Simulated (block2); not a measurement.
# InHF (SMILES [F][InH]): a chain of runs

Wanted: a series of 13 runs (DMRG/STO-6G) of FHIn. The setting varied is the bond dimension. 

The calculation is run with block2 0.5.4.

1 further run of the same task is left out (set aside as unsound or not needed).

**1. The molecule**

InHF: 3 atoms, total charge 0, spin state doublet. SMILES: `[F][InH]`. The shape is that of a PBE0-D4/def2-TZVP optimisation.

Bond lengths: F1–In2 1.970 Å, In2–H3 1.779 Å. Angles: F1–In2–H3 113.8°.

**2. The energy at DMRG/STO-6G (start occupation bias 0.3) (run 1)**

Contents of job.py:

```python
import numpy as np
from pyscf import gto, lo, mcscf, scf
from pyblock2._pyscf.ao2mo import integrals as itg
from pyblock2.driver.core import DMRGDriver, SymmetryTypes

geom = """
F      1.088400     0.989500     0.694300
In    -0.522500     0.355100    -0.244800
H     -0.576900    -1.409400    -0.462800
"""
mol = gto.M(
    atom=geom,
    basis="sto-6g",
    charge=0,
    spin=1,
    verbose=3,
    max_memory=2000,
)
print("nao                           : %d" % (mol.nao))
mf = scf.ROHF(mol)
mf.conv_tol = 1e-10
mf.max_cycle = 200
mf.kernel()
if not mf.converged:
    mf = mf.newton().run(mf.mo_coeff, mf.mo_occ)
print("E(HF)                         : %.10f" % (mf.e_tot))
# split localisation
mo = mf.mo_coeff.copy()
for a, b in ((19, 29), (30, 33)):
    if b - a > 1:
        mo[:, a:b] = lo.Boys(mol, mo[:, a:b]).kernel()
mf.mo_coeff = mo
ncas, n_elec, spin, ecore, h1e, g2e, orb_sym = itg.get_rhf_integrals(mf, ncore=19, ncas=14, pg_symm=False, g2e_symm=1)
drv = DMRGDriver(scratch="./tmp", symm_type=SymmetryTypes.SU2, stack_mem=1500 << 20, n_threads=1)
# orbital ordering
idx = drv.orbital_reordering(h1e, g2e, method="fiedler")
print("orbital order:", idx.tolist())
h1e = h1e[np.ix_(idx, idx)]
g2e = g2e[np.ix_(idx, idx, idx, idx)]
orb_sym = np.array(orb_sym)[idx]
drv.initialize_system(n_sites=ncas, n_elec=n_elec, spin=spin, orb_sym=orb_sym)
mpo = drv.get_qc_mpo(h1e=h1e, g2e=g2e, ecore=ecore, iprint=0)
occs = np.array([1.7] * 10 + [1.0] * 1 + [0.3] * 3)[idx]
mps = drv.get_random_mps(tag="GS", bond_dim=4, nroots=1, occs=occs)
bond_dims = [4] * 3 + [5] * 4
noises = [0.0001] * 3 + [1e-05] * 4 + [0]
thrds = [1e-07] * 7
e = drv.dmrg(mpo, mps, n_sweeps=13, tol=1e-06, bond_dims=bond_dims, noises=noises, thrds=thrds, iprint=2)
ms, dws, es = drv.get_dmrg_results()
print("discarded weight              : %.3e" % (dws[-1]))
print(f"total energy                  : {e:.10f}")
dm1 = drv.get_1pdm(mps)
print("NOONs                         :", np.round(np.linalg.eigvalsh(dm1)[::-1], 5).tolist())
c_act = mf.mo_coeff[:, 19:33][:, idx]
dm_ao = c_act @ dm1 @ c_act.T + 2 * mf.mo_coeff[:, :19] @ mf.mo_coeff[:, :19].T
print("dipole moment (debye)         :", np.round(scf.hf.dip_moment(mol, dm_ao, verbose=0), 4).tolist())
print("max block entropy             : %.4f" % (max(drv.get_bipartite_entanglement(mps))))
csf, coef = drv.get_csf_coefficients(mps, cutoff=0.08, iprint=1)
print("leading coefficient squared   : %.4f" % (np.max(np.abs(coef)) ** 2))
# exact diagonalisation in the same space
ci = mcscf.CASCI(mf, 14, (11, 10))
ci.fix_spin_(ss=0.75)
ci.fcisolver.conv_tol = 1e-10
ci.fcisolver.max_cycle = 200
ci.kernel()
print(f"E(FCI)                        : {ci.e_tot:.10f}")
```

Launch:

```bash
$ python job.py
```

Output:

```text
nao                           : 33
converged SCF energy = -5812.14097800015
E(HF)                         : -5812.1409780002
orbital order: [4, 2, 5, 1, 3, 13, 6, 10, 11, 12, 7, 8, 9, 0]
Environment initialization | Nsites =    14 | Center =     0
 INIT-R <-- Site =   11 ..  Bmem =   200 B Rmem =   112 B T = 0.00
 INIT-R <-- Site =   10 ..  Bmem = 3.55 KB Rmem =   368 B T = 0.00
 INIT-R <-- Site =    9 ..  Bmem = 4.66 KB Rmem = 1.19 KB T = 0.00
 INIT-R <-- Site =    8 ..  Bmem = 15.9 KB Rmem = 1.68 KB T = 0.00
 INIT-R <-- Site =    7 ..  Bmem = 21.1 KB Rmem = 3.12 KB T = 0.00
 INIT-R <-- Site =    6 ..  Bmem = 45.0 KB Rmem = 4.06 KB T = 0.00
 INIT-R <-- Site =    5 ..  Bmem = 57.6 KB Rmem = 5.99 KB T = 0.01
 INIT-R <-- Site =    4 ..  Bmem = 48.6 KB Rmem = 3.37 KB T = 0.00
 INIT-R <-- Site =    3 ..  Bmem = 25.5 KB Rmem = 3.55 KB T = 0.00
 INIT-R <-- Site =    2 ..  Bmem = 27.9 KB Rmem = 3.39 KB T = 0.00
 INIT-R <-- Site =    1 ..  Bmem = 25.4 KB Rmem = 2.30 KB T = 0.00
 INIT-R <-- Site =    0 ..  Bmem = 16.2 KB Rmem = 1.38 KB T = 0.00
Time init sweep =        0.033 | MaxBmem = 57.6 KB | MaxRmem = 5.99 KB
 | Tread = 0.000 | Twrite = 0.001 | Tfpread = 0.000 | Tfpwrite = 0.000 | data = 30.5 KB | cpsd = 24.0 KB | Tasync = 0.000

Sweep =    0 | Direction =  forward | Bond dimension =    4 | Noise =  1.00e-04 | Dav threshold =  1.00e-07
 --> Site =    0-   1 .. Mmps =    2 Ndav =   5 E =  -5811.0262911779 Error = 0.00e+00 FLOPS = 4.04e+06 Tdav = 0.00 T = 0.00
 --> Site =    1-   2 .. Mmps =    3 Ndav =   4 E =  -5811.2633036790 Error = 0.00e+00 FLOPS = 1.84e+07 Tdav = 0.00 T = 0.00
 --> Site =    2-   3 .. Mmps =    4 Ndav =   3 E =  -5811.2789071522 Error = 0.00e+00 FLOPS = 2.69e+07 Tdav = 0.00 T = 0.01
 --> Site =    3-   4 .. Mmps =    4 Ndav =   3 E =  -5811.2821750319 Error = 2.69e-07 FLOPS = 3.88e+07 Tdav = 0.00 T = 0.01
 --> Site =    4-   5 .. Mmps =    4 Ndav =   3 E =  -5811.2828908977 Error = 7.23e-05 FLOPS = 1.16e+08 Tdav = 0.00 T = 0.01
 --> Site =    5-   6 .. Mmps =    4 Ndav =   6 E =  -5811.3919256575 Error = 3.13e-04 FLOPS = 1.33e+08 Tdav = 0.00 T = 0.01
 --> Site =    6-   7 .. Mmps =    4 Ndav =   8 E =  -5811.5017286656 Error = 2.81e-03 FLOPS = 1.20e+08 Tdav = 0.00 T = 0.02
 --> Site =    7-   8 .. Mmps =    4 Ndav =   5 E =  -5811.5689997920 Error = 1.80e-04 FLOPS = 8.74e+07 Tdav = 0.00 T = 0.02
 --> Site =    8-   9 .. Mmps =    4 Ndav =  19 E =  -5812.1531314114 Error = 1.49e-04 FLOPS = 1.05e+08 Tdav = 0.00 T = 0.01
 --> Site =    9-  10 .. Mmps =    4 Ndav =   7 E =  -5812.1677775620 Error = 4.42e-04 FLOPS = 1.20e+08 Tdav = 0.00 T = 0.01
 --> Site =   10-  11 .. Mmps =    4 Ndav =   5 E =  -5812.1675741705 Error = 1.17e-05 FLOPS = 5.25e+07 Tdav = 0.00 T = 0.01
 --> Site =   11-  12 .. Mmps =    4 Ndav =   6 E =  -5812.1680574605 Error = 1.52e-06 FLOPS = 4.94e+07 Tdav = 0.00 T = 0.00
 --> Site =   12-  13 .. Mmps =    4 Ndav =   4 E =  -5812.1685701081 Error = 3.82e-08 FLOPS = 1.06e+07 Tdav = 0.00 T = 0.00
Time elapsed =      0.118 | E =   -5812.1685701081 | DW = 2.80533e-03
Time sweep =        0.118 | 891 KFLOP/SWP
 | Dmem = 6.54 KB (8%) | Imem = 22.3 KB (98%) | Hmem = 115 KB | Wmem = 280 B | Pmem = 1.95 KB
 | Tread = 0.001 | Twrite = 0.002 | Tfpread = 0.000 | Tfpwrite = 0.000 | Tmporead = 0.000
 | data = 31.1 KB | cpsd = 22.7 KB | Tasync = 0.000
 | Trot = 0.002 | Tctr = 0.000 | Tint = 0.001 | Tmid = 0.000 | Tdctr = 0.002 | Tdiag = 0.002 | Tinfo = 0.008
 | Teff = 0.067 | Tprt = 0.004 | Teig = 0.009 | Tblk = 0.104 | Tmve = 0.013 | Tdm = 0.000 | Tsplt = 0.000 | Tsvd = 0.000 | Torth = 0.000

[... 3 lines left out ...]
 <-- Site =   10-  11 .. Mmps =    4 Ndav =   3 E =  -5812.1685948003 Error = 1.43e-05 FLOPS = 7.29e+07 Tdav = 0.00 T = 0.00
[... 3 lines left out ...]
 <-- Site =    6-   7 .. Mmps =    4 Ndav =   5 E =  -5812.1764362339 Error = 8.78e-04 FLOPS = 1.16e+08 Tdav = 0.00 T = 0.02
[... 3 lines left out ...]
 <-- Site =    2-   3 .. Mmps =    4 Ndav =   2 E =  -5812.1759966899 Error = 3.46e-06 FLOPS = 4.71e+07 Tdav = 0.00 T = 0.01
[... 12 lines left out ...]
 --> Site =    1-   2 .. Mmps =    4 Ndav =   2 E =  -5812.1760025620 Error = 3.29e-06 FLOPS = 3.44e+07 Tdav = 0.00 T = 0.01
[... 3 lines left out ...]
 --> Site =    5-   6 .. Mmps =    4 Ndav =   3 E =  -5812.1760273767 Error = 1.11e-04 FLOPS = 8.84e+07 Tdav = 0.00 T = 0.01
[... 3 lines left out ...]
 --> Site =    9-  10 .. Mmps =    4 Ndav =   8 E =  -5812.1770042879 Error = 1.18e-03 FLOPS = 1.41e+08 Tdav = 0.00 T = 0.01
[... 12 lines left out ...]
 <-- Site =   12-  13 .. Mmps =    3 Ndav =   1 E =  -5812.1757026029 Error = 0.00e+00 FLOPS = 6.33e+06 Tdav = 0.00 T = 0.00
[... 3 lines left out ...]
 <-- Site =    8-   9 .. Mmps =    5 Ndav =   5 E =  -5812.1784019471 Error = 4.79e-04 FLOPS = 1.44e+08 Tdav = 0.00 T = 0.01
[... 3 lines left out ...]
 <-- Site =    4-   5 .. Mmps =    5 Ndav =   3 E =  -5812.1791428008 Error = 1.58e-06 FLOPS = 1.06e+08 Tdav = 0.00 T = 0.01
[... 3 lines left out ...]
 <-- Site =    0-   1 .. Mmps =    5 Ndav =   1 E =  -5812.1791677136 Error = 4.23e-08 FLOPS = 8.13e+06 Tdav = 0.00 T = 0.00
[... 12 lines left out ...]
 --> Site =    3-   4 .. Mmps =    5 Ndav =   2 E =  -5812.1791679289 Error = 5.63e-07 FLOPS = 7.51e+07 Tdav = 0.00 T = 0.01
[... 3 lines left out ...]
 --> Site =    7-   8 .. Mmps =    5 Ndav =   4 E =  -5812.1792381556 Error = 6.43e-05 FLOPS = 1.87e+08 Tdav = 0.00 T = 0.02
[... 3 lines left out ...]
 --> Site =   11-  12 .. Mmps =    5 Ndav =   5 E =  -5812.1794067712 Error = 2.24e-07 FLOPS = 5.74e+07 Tdav = 0.00 T = 0.01
[... 12 lines left out ...]
 <-- Site =   10-  11 .. Mmps =    5 Ndav =   5 E =  -5812.1794355238 Error = 3.88e-05 FLOPS = 1.13e+08 Tdav = 0.00 T = 0.01
[... 3 lines left out ...]
 <-- Site =    6-   7 .. Mmps =    5 Ndav =   4 E =  -5812.1802665816 Error = 8.37e-04 FLOPS = 1.37e+08 Tdav = 0.00 T = 0.03
[... 3 lines left out ...]
 <-- Site =    2-   3 .. Mmps =    5 Ndav =   2 E =  -5812.1794829297 Error = 4.25e-07 FLOPS = 7.51e+07 Tdav = 0.00 T = 0.01
[... 12 lines left out ...]
 --> Site =    1-   2 .. Mmps =    5 Ndav =   2 E =  -5812.1794828306 Error = 7.45e-07 FLOPS = 4.26e+07 Tdav = 0.00 T = 0.00
[... 3 lines left out ...]
 --> Site =    5-   6 .. Mmps =    5 Ndav =   3 E =  -5812.1795097470 Error = 3.41e-05 FLOPS = 1.59e+08 Tdav = 0.00 T = 0.01
[... 3 lines left out ...]
 --> Site =    9-  10 .. Mmps =    5 Ndav =   7 E =  -5812.1805742776 Error = 8.56e-04 FLOPS = 2.57e+08 Tdav = 0.00 T = 0.01
[... 12 lines left out ...]
 <-- Site =   12-  13 .. Mmps =    3 Ndav =   1 E =  -5812.1795151966 Error = 0.00e+00 FLOPS = 5.68e+06 Tdav = 0.00 T = 0.00
[... 3 lines left out ...]
 <-- Site =    8-   9 .. Mmps =    5 Ndav =   6 E =  -5812.1805958017 Error = 1.08e-03 FLOPS = 1.62e+08 Tdav = 0.00 T = 0.01
[... 3 lines left out ...]
 <-- Site =    4-   5 .. Mmps =    5 Ndav =   2 E =  -5812.1795124528 Error = 6.19e-07 FLOPS = 1.10e+08 Tdav = 0.00 T = 0.01
[... 3 lines left out ...]
 <-- Site =    0-   1 .. Mmps =    4 Ndav =   1 E =  -5812.1795118994 Error = 1.82e-21 FLOPS = 8.88e+06 Tdav = 0.00 T = 0.00
[... 12 lines left out ...]
 --> Site =    3-   4 .. Mmps =    5 Ndav =   1 E =  -5812.1795118994 Error = 1.12e-21 FLOPS = 5.78e+07 Tdav = 0.00 T = 0.01
[... 3 lines left out ...]
 --> Site =    7-   8 .. Mmps =    5 Ndav =   4 E =  -5812.1796226728 Error = 1.41e-04 FLOPS = 1.84e+08 Tdav = 0.00 T = 0.02
[... 3 lines left out ...]
 --> Site =   11-  12 .. Mmps =    5 Ndav =   4 E =  -5812.1796482383 Error = 9.44e-19 FLOPS = 5.83e+07 Tdav = 0.00 T = 0.00
[... 12 lines left out ...]
 <-- Site =   10-  11 .. Mmps =    5 Ndav =   6 E =  -5812.1796848118 Error = 4.44e-05 FLOPS = 1.18e+08 Tdav = 0.00 T = 0.01
[... 3 lines left out ...]
 <-- Site =    6-   7 .. Mmps =    5 Ndav =   4 E =  -5812.1806038049 Error = 8.94e-04 FLOPS = 1.37e+08 Tdav = 0.00 T = 0.02
[... 2 lines left out ...]
 <-- Site =    3-   4 .. Mmps =    5 Ndav =   1 E =  -5812.1797607282 Error = 2.97e-20 FLOPS = 6.45e+07 Tdav = 0.00 T = 0.01
 <-- Site =    2-   3 .. Mmps =    5 Ndav =   1 E =  -5812.1797607282 Error = 4.85e-21 FLOPS = 6.35e+07 Tdav = 0.00 T = 0.01
 <-- Site =    1-   2 .. Mmps =    5 Ndav =   1 E =  -5812.1797607282 Error = 3.34e-22 FLOPS = 3.96e+07 Tdav = 0.00 T = 0.01
 <-- Site =    0-   1 .. Mmps =    4 Ndav =   1 E =  -5812.1797607282 Error = 8.26e-22 FLOPS = 9.10e+06 Tdav = 0.00 T = 0.00
[... 9 lines left out ...]
 --> Site =    0-   1 .. Mmps =    4 Ndav =   1 E =  -5812.1797607282 Error = 0.00e+00 FLOPS = 9.10e+06 Tdav = 0.00 T = 0.00
 --> Site =    1-   2 .. Mmps =    5 Ndav =   1 E =  -5812.1797607282 Error = 3.08e-22 FLOPS = 3.91e+07 Tdav = 0.00 T = 0.00
 --> Site =    2-   3 .. Mmps =    5 Ndav =   1 E =  -5812.1797607282 Error = 5.67e-22 FLOPS = 5.98e+07 Tdav = 0.00 T = 0.01
 --> Site =    3-   4 .. Mmps =    5 Ndav =   1 E =  -5812.1797607282 Error = 2.04e-22 FLOPS = 6.57e+07 Tdav = 0.00 T = 0.01
 --> Site =    4-   5 .. Mmps =    5 Ndav =   2 E =  -5812.1797620380 Error = 8.43e-07 FLOPS = 1.10e+08 Tdav = 0.00 T = 0.01
 --> Site =    5-   6 .. Mmps =    5 Ndav =   3 E =  -5812.1797895605 Error = 3.79e-05 FLOPS = 1.63e+08 Tdav = 0.00 T = 0.01
 --> Site =    6-   7 .. Mmps =    5 Ndav =   4 E =  -5812.1806040979 Error = 8.94e-04 FLOPS = 1.38e+08 Tdav = 0.00 T = 0.03
 --> Site =    7-   8 .. Mmps =    5 Ndav =   4 E =  -5812.1798873497 Error = 2.04e-04 FLOPS = 1.92e+08 Tdav = 0.00 T = 0.02
 --> Site =    8-   9 .. Mmps =    5 Ndav =   6 E =  -5812.1815021941 Error = 1.77e-03 FLOPS = 1.65e+08 Tdav = 0.00 T = 0.01
 --> Site =    9-  10 .. Mmps =    5 Ndav =   7 E =  -5812.1815962366 Error = 1.49e-03 FLOPS = 2.57e+08 Tdav = 0.00 T = 0.01
 --> Site =   10-  11 .. Mmps =    5 Ndav =   6 E =  -5812.1802872538 Error = 7.40e-05 FLOPS = 1.18e+08 Tdav = 0.00 T = 0.01
 --> Site =   11-  12 .. Mmps =    5 Ndav =   4 E =  -5812.1802244796 Error = 1.11e-16 FLOPS = 5.36e+07 Tdav = 0.00 T = 0.01
 --> Site =   12-  13 .. Mmps =    5 Ndav =   1 E =  -5812.1802244796 Error = 1.92e-21 FLOPS = 6.91e+06 Tdav = 0.00 T = 0.00
Time elapsed =      1.350 | E =   -5812.1815962366 | DE = -9.47e-05 | DW = 1.77440e-03
Time sweep =        0.128 | 955 KFLOP/SWP
 | Dmem = 7.98 KB (9%) | Imem = 28.3 KB (97%) | Hmem = 156 KB | Wmem = 392 B | Pmem = 0 B
 | Tread = 0.001 | Twrite = 0.002 | Tfpread = 0.000 | Tfpwrite = 0.000 | Tmporead = 0.000
 | data = 45.2 KB | cpsd = 36.4 KB | Tasync = 0.000
 | Trot = 0.002 | Tctr = 0.000 | Tint = 0.000 | Tmid = 0.000 | Tdctr = 0.001 | Tdiag = 0.003 | Tinfo = 0.010
 | Teff = 0.082 | Tprt = 0.000 | Teig = 0.006 | Tblk = 0.111 | Tmve = 0.016 | Tdm = 0.000 | Tsplt = 0.001 | Tsvd = 0.000 | Torth = 0.000

Sweep =   11 | Direction = backward | Bond dimension =    5 | Noise =  0.00e+00 | Dav threshold =  1.00e-07
 <-- Site =   12-  13 .. Mmps =    3 Ndav =   1 E =  -5812.1802244796 Error = 0.00e+00 FLOPS = 7.07e+06 Tdav = 0.00 T = 0.00
 <-- Site =   11-  12 .. Mmps =    5 Ndav =   1 E =  -5812.1802244796 Error = 6.75e-20 FLOPS = 2.91e+07 Tdav = 0.00 T = 0.00
 <-- Site =   10-  11 .. Mmps =    5 Ndav =   5 E =  -5812.1802875704 Error = 7.32e-05 FLOPS = 1.11e+08 Tdav = 0.00 T = 0.01
 <-- Site =    9-  10 .. Mmps =    5 Ndav =   7 E =  -5812.1829174192 Error = 1.98e-03 FLOPS = 2.50e+08 Tdav = 0.00 T = 0.01
 <-- Site =    8-   9 .. Mmps =    5 Ndav =   6 E =  -5812.1832419099 Error = 2.72e-03 FLOPS = 1.68e+08 Tdav = 0.00 T = 0.01
 <-- Site =    7-   8 .. Mmps =    5 Ndav =   5 E =  -5812.1808632510 Error = 1.79e-04 FLOPS = 1.91e+08 Tdav = 0.00 T = 0.02
 <-- Site =    6-   7 .. Mmps =    5 Ndav =   4 E =  -5812.1817003565 Error = 9.57e-04 FLOPS = 1.37e+08 Tdav = 0.00 T = 0.02
 <-- Site =    5-   6 .. Mmps =    5 Ndav =   4 E =  -5812.1810170606 Error = 8.70e-05 FLOPS = 1.55e+08 Tdav = 0.00 T = 0.01
 <-- Site =    4-   5 .. Mmps =    5 Ndav =   2 E =  -5812.1809366229 Error = 3.47e-07 FLOPS = 1.04e+08 Tdav = 0.00 T = 0.01
 <-- Site =    3-   4 .. Mmps =    5 Ndav =   2 E =  -5812.1809365219 Error = 3.07e-09 FLOPS = 9.25e+07 Tdav = 0.00 T = 0.01
 <-- Site =    2-   3 .. Mmps =    5 Ndav =   1 E =  -5812.1809365166 Error = 6.76e-22 FLOPS = 5.66e+07 Tdav = 0.00 T = 0.01
 <-- Site =    1-   2 .. Mmps =    5 Ndav =   2 E =  -5812.1809366597 Error = 2.13e-08 FLOPS = 5.59e+07 Tdav = 0.00 T = 0.01
 <-- Site =    0-   1 .. Mmps =    4 Ndav =   1 E =  -5812.1809366196 Error = 1.54e-22 FLOPS = 9.28e+06 Tdav = 0.00 T = 0.00
Time elapsed =      1.471 | E =   -5812.1832419099 | DE = -1.65e-03 | DW = 2.71978e-03
Time sweep =        0.121 | 1.00 MFLOP/SWP
 | Dmem = 7.98 KB (9%) | Imem = 28.3 KB (97%) | Hmem = 156 KB | Wmem = 392 B | Pmem = 0 B
 | Tread = 0.000 | Twrite = 0.002 | Tfpread = 0.000 | Tfpwrite = 0.000 | Tmporead = 0.000
 | data = 44.2 KB | cpsd = 36.4 KB | Tasync = 0.000
 | Trot = 0.002 | Tctr = 0.000 | Tint = 0.000 | Tmid = 0.000 | Tdctr = 0.001 | Tdiag = 0.003 | Tinfo = 0.004
 | Teff = 0.081 | Tprt = 0.000 | Teig = 0.007 | Tblk = 0.111 | Tmve = 0.009 | Tdm = 0.000 | Tsplt = 0.000 | Tsvd = 0.000 | Torth = 0.000

Sweep =   12 | Direction =  forward | Bond dimension =    5 | Noise =  0.00e+00 | Dav threshold =  1.00e-07
 --> Site =    0-   1 .. Mmps =    4 Ndav =   1 E =  -5812.1809366196 Error = 0.00e+00 FLOPS = 1.01e+07 Tdav = 0.00 T = 0.00
 --> Site =    1-   2 .. Mmps =    5 Ndav =   1 E =  -5812.1809366196 Error = 1.15e-21 FLOPS = 3.91e+07 Tdav = 0.00 T = 0.00
 --> Site =    2-   3 .. Mmps =    5 Ndav =   1 E =  -5812.1809366196 Error = 1.56e-21 FLOPS = 5.88e+07 Tdav = 0.00 T = 0.01
 --> Site =    3-   4 .. Mmps =    5 Ndav =   1 E =  -5812.1809366196 Error = 2.56e-21 FLOPS = 6.01e+07 Tdav = 0.00 T = 0.01
 --> Site =    4-   5 .. Mmps =    5 Ndav =   2 E =  -5812.1809371345 Error = 3.49e-07 FLOPS = 1.05e+08 Tdav = 0.00 T = 0.01
 --> Site =    5-   6 .. Mmps =    5 Ndav =   4 E =  -5812.1810169239 Error = 8.45e-05 FLOPS = 1.60e+08 Tdav = 0.00 T = 0.01
 --> Site =    6-   7 .. Mmps =    5 Ndav =   4 E =  -5812.1816988520 Error = 9.48e-04 FLOPS = 1.39e+08 Tdav = 0.00 T = 0.03
 --> Site =    7-   8 .. Mmps =    5 Ndav =   4 E =  -5812.1810115104 Error = 7.94e-05 FLOPS = 1.82e+08 Tdav = 0.00 T = 0.02
 --> Site =    8-   9 .. Mmps =    5 Ndav =   6 E =  -5812.1833217131 Error = 2.59e-03 FLOPS = 1.66e+08 Tdav = 0.00 T = 0.01
 --> Site =    9-  10 .. Mmps =    5 Ndav =   7 E =  -5812.1838923189 Error = 2.37e-03 FLOPS = 2.40e+08 Tdav = 0.00 T = 0.01
 --> Site =   10-  11 .. Mmps =    5 Ndav =   6 E =  -5812.1814530348 Error = 2.56e-05 FLOPS = 1.18e+08 Tdav = 0.00 T = 0.01
 --> Site =   11-  12 .. Mmps =    5 Ndav =   4 E =  -5812.1814304109 Error = 1.12e-16 FLOPS = 5.84e+07 Tdav = 0.00 T = 0.01
 --> Site =   12-  13 .. Mmps =    5 Ndav =   1 E =  -5812.1814304109 Error = 6.94e-21 FLOPS = 7.07e+06 Tdav = 0.00 T = 0.00
Time elapsed =      1.597 | E =   -5812.1838923189 | DE = -6.50e-04 | DW = 2.59185e-03
Time sweep =        0.126 | 974 KFLOP/SWP
 | Dmem = 7.09 KB (10%) | Imem = 28.3 KB (97%) | Hmem = 156 KB | Wmem = 384 B | Pmem = 0 B
 | Tread = 0.001 | Twrite = 0.002 | Tfpread = 0.000 | Tfpwrite = 0.000 | Tmporead = 0.000
 | data = 44.4 KB | cpsd = 35.5 KB | Tasync = 0.000
 | Trot = 0.002 | Tctr = 0.000 | Tint = 0.000 | Tmid = 0.000 | Tdctr = 0.002 | Tdiag = 0.003 | Tinfo = 0.010
 | Teff = 0.081 | Tprt = 0.000 | Teig = 0.007 | Tblk = 0.109 | Tmve = 0.016 | Tdm = 0.000 | Tsplt = 0.001 | Tsvd = 0.000 | Torth = 0.000

ATTENTION: DMRG is not converged to desired tolerance of 1.000e-06
discarded weight              : 2.592e-03
total energy                  : -5812.1838923189
NOONs                         : [2.0, 2.0, 1.99999, 1.99994, 1.99982, 1.99975, 1.99974, 1.99347, 1.96868, 1.96751, 0.9984, 0.03213, 0.02795, 0.01262]
dipole moment (debye)         : [-1.3779, 0.5826, -0.6282]
max block entropy             : 0.1482
mps center changed (temporarily)
DTRIE T =      0.001
Number of CSF =          3 (cutoff =      0.08)
Sum of weights of included CSF =    0.975013387005380

CSF          0 2222202-002222  =   -0.977682525641645
CSF          1 2222220-002222  =    0.101481111329994
CSF          2 2222202-020222  =    0.094084271286879
leading coefficient squared   : 0.9559
CASCI E = -5812.20501271404  E(CI) = -111.134293310996  S^2 = 0.7500000
E(FCI)                        : -5812.2050127140
```

Wall time 26 s (1 thread of Arm Neoverse V2, shared host); peak memory 0.34 GiB.

The iterations ended before the threshold was met.

[end of part 1 of 4]
